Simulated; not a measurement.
## Nudged elastic band run: Ti3ClO6

Input file:

```yaml
crystal:
  lattice:
    - [5.461657, 0.0, 0.0]
    - [1.604202, 5.220751, 0.0]
    - [0.0, 0.0, 18.804444]
  atoms:
    - { symbol: Ti, position: [0.0, 0.0, 0.0531789] }
    - { symbol: Ti, position: [0.3864822, 0.3864822, 0.1113315] }
    - { symbol: O, position: [0.1785187, 0.1785187, 0.1292425] }
    - { symbol: O, position: [0.0594822, 0.7134822, 0.1113315] }
    - { symbol: O, position: [0.5944457, 0.5944457, 0.0934205] }
    - { symbol: O, position: [0.7134822, 0.0594822, 0.1113315] }
    - { symbol: Ti, position: [0.74038764, 0.74091959, 0.1762899] }
    - { symbol: Ti, position: [0.15975329, 0.16115082, 0.24116898] }
    - { symbol: O, position: [0.93470324, 0.93424945, 0.23843777] }
    - { symbol: O, position: [0.85818227, 0.45756316, 0.22880293] }
    - { symbol: O, position: [0.39109935, 0.39151066, 0.20665939] }
    - { symbol: O, position: [0.45710095, 0.85824918, 0.22893397] }
    - { symbol: Ti, position: [0.53632838, 0.54005547, 0.30758302] }
    - { symbol: Ti, position: [0.92166533, 0.90984229, 0.33877392] }
    - { symbol: O, position: [0.71323378, 0.71160978, 0.35831938] }
    - { symbol: O, position: [0.65036014, 0.22887993, 0.34911391] }
    - { symbol: O, position: [0.14600275, 0.14559986, 0.33236189] }
    - { symbol: O, position: [0.22937646, 0.65182674, 0.35019522] }
    - { symbol: Cl, position: [0.80368948, 0.13414362, 0.46815598] }
    - { symbol: Cl, position: [0.99237083, -0.01305017, 0.56057412] }
basis:
  ecutwfc: 420.0
kpoints:
  mp_grid: { grid: [2, 2, 1] }
hamiltonian:
  xc: pbe
  dispersion: d3bj
  pseudopotentials: { kind: paw, paw: { folder: soft_1 } }
scf:
  occupations: { method: gaussian, width: 0.02 }
  lower_state_search: "off"
neb:
  images: 5
  f_tol: 0.03
  initial_path: idpp
  max_iterations: 80
  spring: 1.0
  constraints: [{ sites: [0, 1, 2, 3, 4, 5] }]
  final_atoms:
    - { symbol: Ti, position: [0.0, 0.0, 0.05317892] }
    - { symbol: Ti, position: [0.38648219, 0.38648216, 0.11133153] }
    - { symbol: O, position: [0.1785187, 0.17851869, 0.12924253] }
    - { symbol: O, position: [0.05948217, 0.71348213, 0.11133153] }
    - { symbol: O, position: [0.59444568, 0.59444563, 0.09342052] }
    - { symbol: O, position: [0.71348222, 0.05948218, 0.11133153] }
    - { symbol: Ti, position: [0.74864677, 0.74832815, 0.18075621] }
    - { symbol: Ti, position: [0.142878, 0.14266606, 0.2388925] }
    - { symbol: O, position: [0.93595425, 0.93516059, 0.23615355] }
    - { symbol: O, position: [0.85674753, 0.45930863, 0.23218343] }
    - { symbol: O, position: [0.38977299, 0.38988905, 0.20679885] }
    - { symbol: O, position: [0.45972675, 0.85687791, 0.23214787] }
    - { symbol: Ti, position: [0.5131084, 0.5125582, 0.29873982] }
    - { symbol: Ti, position: [0.94853818, 0.94769673, 0.36062029] }
    - { symbol: O, position: [0.69431971, 0.69407321, 0.36980296] }
    - { symbol: O, position: [0.64150327, 0.20714006, 0.33959339] }
    - { symbol: O, position: [0.14780577, 0.14738766, 0.33383462] }
    - { symbol: O, position: [0.20734462, 0.64092718, 0.33972839] }
    - { symbol: Cl, position: [0.62427808, 0.62339254, 0.45159852] }
    - { symbol: Cl, position: [0.99674135, -0.00357008, 0.47903691] }
  order_check: true
```

Launched with:

```bash
$ dft run input.yaml --threads 2 --pin off --max-ram 5120MiB --backend cpu --events-out ev --progress --plain --runs-dir out
```

Output, in part (warnings, iteration lines):

```
NEB end point (image 0): max|allowed force component| = 1.815e-2 eV/Å (the criterion of neb.relax_end_points is 1.000e-2)
NEB end point (image 6): max|allowed force component| = 1.385e-2 eV/Å (the criterion of neb.relax_end_points is 1.000e-2)
NEB iter   1: max|band force component| = 1.998e0 eV/Å  barrier→ = 2.1920 eV  barrier← = 2.1447 eV  Δτ_max = 0.2000 Å  (207 SCF iters)
NEB iter   2: max|band force component| = 2.119e0 eV/Å  barrier→ = 1.5036 eV  barrier← = 1.4564 eV  Δτ_max = 0.1048 Å  (112 SCF iters)
NEB iter   3: max|band force component| = 1.105e0 eV/Å  barrier→ = 1.1501 eV  barrier← = 1.1029 eV  Δτ_max = 0.1065 Å  (100 SCF iters)
NEB iter   4: max|band force component| = 9.596e-1 eV/Å  barrier→ = 0.8823 eV  barrier← = 0.8351 eV  Δτ_max = 0.0516 Å  (86 SCF iters)
NEB iter   5: max|band force component| = 7.399e-1 eV/Å  barrier→ = 0.7616 eV  barrier← = 0.7144 eV  Δτ_max = 0.1053 Å  (95 SCF iters)
NEB iter   6: max|band force component| = 5.105e-1 eV/Å  barrier→ = 0.5504 eV  barrier← = 0.5031 eV  Δτ_max = 0.2000 Å  (92 SCF iters)
NEB iter   7: max|band force component| = 7.517e-1 eV/Å  barrier→ = 0.4341 eV  barrier← = 0.3868 eV  Δτ_max = 0.1007 Å  (81 SCF iters)
NEB iter   8: max|band force component| = 3.510e-1 eV/Å  barrier→ = 0.4113 eV  barrier← = 0.3641 eV  CI = image 4  Δτ_max = 0.2000 Å  (79 SCF iters)
NEB iter   9: max|band force component| = 2.746e-1 eV/Å  barrier→ = 0.4457 eV  barrier← = 0.3984 eV  CI = image 4  Δτ_max = 0.1991 Å  (76 SCF iters)
NEB iter  10: max|band force component| = 1.849e-1 eV/Å  barrier→ = 0.4545 eV  barrier← = 0.4072 eV  CI = image 4  Δτ_max = 0.2000 Å  (72 SCF iters)
NEB iter  11: max|band force component| = 1.340e-1 eV/Å  barrier→ = 0.4523 eV  barrier← = 0.4050 eV  CI = image 4  Δτ_max = 0.1114 Å  (75 SCF iters)
NEB iter  12: max|band force component| = 8.833e-2 eV/Å  barrier→ = 0.4501 eV  barrier← = 0.4029 eV  CI = image 4  Δτ_max = 0.1998 Å  (63 SCF iters)
NEB iter  13: max|band force component| = 5.621e-2 eV/Å  barrier→ = 0.4491 eV  barrier← = 0.4019 eV  CI = image 4  Δτ_max = 0.2000 Å  (69 SCF iters)
NEB iter  14: max|band force component| = 9.186e-2 eV/Å  barrier→ = 0.4486 eV  barrier← = 0.4014 eV  CI = image 4  Δτ_max = 0.0999 Å  (72 SCF iters)
NEB iter  15: max|band force component| = 5.005e-2 eV/Å  barrier→ = 0.4483 eV  barrier← = 0.4010 eV  CI = image 4  Δτ_max = 0.1000 Å  (57 SCF iters)
NEB iter  16: max|band force component| = 5.135e-2 eV/Å  barrier→ = 0.4482 eV  barrier← = 0.4010 eV  CI = image 4  Δτ_max = 0.0500 Å  (59 SCF iters)
NEB iter  17: max|band force component| = 2.746e-2 eV/Å  barrier→ = 0.4481 eV  barrier← = 0.4009 eV  CI = image 4  CI's point: of a kind that is not told: the force calls were inconclusive, a negative curvature could not be distinguished from the path's own, the only one lies far off the path, or fixed occupations may fill a level only in part  Δτ_max = 0.0000 Å  (997 SCF iters)
```

It converged. The profile has 2 maxima (images 2, 4) with wells between them (image 3): this band takes more than one step, which may be the mechanism or a detour left from its start path. By the program's own check the climbing image is of a kind that is not told: the force calls were inconclusive, a negative curvature could not be distinguished from the path's own, the only one lies far off the path, or fixed occupations may fill a level only in part (lowest curvatures found: -3.14 and 0.27 eV/Å²). Limits of this set-up: coarse k mesh, thin slab, slab without dipole correction.

Final band (atoms are numbered from 1 in the order of the input):

```
image  path coordinate (Å)  energy (eV)  Ti14–Cl19 (Å)  Cl19–Cl20 (Å)  Ti14–Cl20 (Å)
    0                 0.00         0.00           2.72           2.06           4.22
    1                 1.40         0.07           2.90           2.02           4.20
    2                 2.80         0.12           3.98           2.01           3.74
    3                 4.19         0.07           3.88           2.01           2.90
    4                 5.58         0.45           3.35           2.29           2.71
    5                 6.32         0.12           3.21           2.94           2.32
    6                 7.06         0.05           3.32           3.32           2.27
```

Run time: 9.1 min on 2 threads of AMD EPYC 9R45 96-Core Processor (Zen 5) (shared host), peak memory 1.8 GiB.
